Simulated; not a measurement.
**TlAt (CsCl type): a single-point run**

The task is a single-point run on TlAt (CsCl type). The structure is shown as the input types it.

Program: an electronic-structure code. Level of theory: DFT PBE, scalar-relativistic, plane waves, PAW. These are calculated values, not measurements.

### 1 The system as given

Symmetry: Pm-3m, No. 221, cubic system. Conventional cell: a = 4.362 Å, b = 4.362 Å, c = 4.362 Å, α = 90.00°, β = 90.00°, γ = 90.00°. Around Tl (site symmetry m-3m) lie 8 At at 3.78 Å. At (site symmetry m-3m) is surrounded by 8 Tl at 3.78 Å.

Structure file:

```cif
data_structure
_symmetry_space_group_name_H-M 'P 1'
_symmetry_Int_Tables_number 1
_cell_length_a 4.3619
_cell_length_b 4.3619
_cell_length_c 4.3619
_cell_angle_alpha 90.000
_cell_angle_beta 90.000
_cell_angle_gamma 90.000
_cell_volume 82.99
loop_
_atom_site_label
_atom_site_type_symbol
_atom_site_fract_x
_atom_site_fract_y
_atom_site_fract_z
_atom_site_occupancy
Tl1 Tl 0.00000 0.00000 0.00000 1
At1 At 0.50000 0.50000 0.50000 1
```

### 2 Input and run

File input.yaml:

```yaml
crystal:
  lattice:
    - [4.3618923389, 0.0, 0.0]
    - [0.0, 4.3618923389, 0.0]
    - [0.0, 0.0, 4.3618923389]
  atoms:
    - { symbol: Tl, position: [0.0, 0.0, 0.0] }
    - { symbol: At, position: [0.5, 0.5, 0.5] }
basis:
  ecutwfc: 600
  ecutrho_ratio: 5
kpoints:
  mp_grid: { grid: [6, 6, 6] }
hamiltonian:
  xc: pbe
scf:
  max_iter: 50
output:
  forces: true
  stress: true
```

Started as:

```bash
> dft run input.yaml --threads 2 --pin off --max-ram 3072MiB --backend cpu --events-out ev --progress --plain --runs-dir out
```

The log of the run:

```text
Error: YAML parse error: `scf.occupations.method` is required: fixed only where the cell keeps a band gap throughout the run, explicit beside scf.occupations.values (under evaluate: without them), else a smearing such as fermi_dirac (scf.occupations.width is optional; its entry in the input reference gives the default)
```

Run time: 0.02 s. Hardware: 2 threads of Arm Neoverse V2, shared host; peak memory 0.022 GiB.

### 3 Diagnosis

Nothing was computed: the input was turned down at the start. It says: «`scf.occupations.method` is required: fixed only where the cell keeps a band gap throughout the run, explicit beside scf.occupations.values (under evaluate: without them) ...»

The suspect setting: scf.occupations.method is missing; scf.occupations.width is missing. A block that this kind of run needs isn't there.

Fix: set scf.occupations.method to gaussian and scf.occupations.width to 0.05.

### 4 The mended run

Besides the cure, the input differs in scf.max_iter, output requests.

input.yaml: that of step 2 with these lines changed.

```diff
@@ -16,3 +16,3 @@
 scf:
-  max_iter: 50
+  occupations: { method: gaussian, width: 0.05 }
 output:
@@ -20 +20,2 @@
   stress: true
+  eigenvalues: true
```

Started as:

```bash
> dft run input.yaml --threads 2 --pin off --max-ram 3072MiB --backend cpu --events-out ev --progress --plain --runs-dir out
```

The main lines of its log:

```text
[...]
Basis set: ecut = 600 eV, 2777 PW (Γ), exchange–correlation on 80×80×80 points (8 copies of the dense FFT grid, shifted against one another)
[...]
k-points: 20 of 216
[...]
SCF iter   1: F=—  HF=-29200.145888 eV  |F-HF|=—  |Δ(HF+E_count)|=         —  Δρ=2.41e-2  dr2=8.52e-1  ethr=3.10e-3  ⟨swp⟩=5.5  Hψ=2045  notcnv=0
preconditioner: auto → Resta (q_TF=auto, 2.395 Å⁻¹)  ε∞=3.1  [insulator: Δε(μ)=0.797 eV  Ē_g=12.520 eV  σ=0.050 eV  W_gap=1.00  n_scr=18 (ndim 8)  ℏωp=18.2 eV  f_vac=0.000  D(μ)=0.00/eV (n_scr^D=0)  ε∞_Penn≈3.1]
SCF iter   2: F=—  HF=-29199.850990 eV  |F-HF|=—  |Δ(HF+E_count)|=   2.95e-1  Δρ=7.56e-3  dr2=6.78e-2  ethr=2.24e-3  ⟨swp⟩=4.0  Hψ=1056  notcnv=0
[...]
SCF iter   6: F=—  HF=-29199.833578 eV  |F-HF|=—  |Δ(HF+E_count)|=   1.59e-5  Δρ=2.87e-5  dr2=5.84e-7  ethr=2.37e-8  ⟨swp⟩=3.0  Hψ=879  notcnv=0
SCF iter   7: F=-29199.833579 eV  HF=-29199.833579 eV  |F-HF|=2.02e-8  |Δ(HF+E_count)|=   1.13e-6  Δρ=3.90e-6  dr2=1.23e-8  ethr=2.63e-10  ⟨swp⟩=7.3  Hψ=2095  notcnv=0
[...]
SCF converged after 7 iterations
Free energy (F): -29199.833579 eV
[...]
E sigma→0 (E₀):  -29199.833579 eV
Fermi energy:    7.370778 eV
[...]
  P = ⅓ Tr σ = 0.0009 GPa (0.009 kbar)
[...]
```

It took 1.7 s on 2 threads of Arm Neoverse V2, shared host; peak memory 0.39 GiB.

### 5 Outcome

```
                           quantity                     value
                          first try                   refused
                              cause  required setting missing
                         second try   converged, 7 SCF cycles
energy (zero set by the potentials)            -29199.8336 eV
                           pressure                  0.00 GPa
                    gap on the mesh                   1.36 eV
                      largest force                0.000 eV/Å
```

What this shows: The mended input goes through in 7 SCF cycles. The gap of the reference lacks spin-orbit coupling, though the cell holds Tl and At.

The gaps are Kohn-Sham values of a semilocal functional, not quasiparticle or optical gaps. Such gaps usually fall short of the measured ones; spin-orbit coupling, left out here, narrows gaps with At, Tl, so the two errors partly cancel.
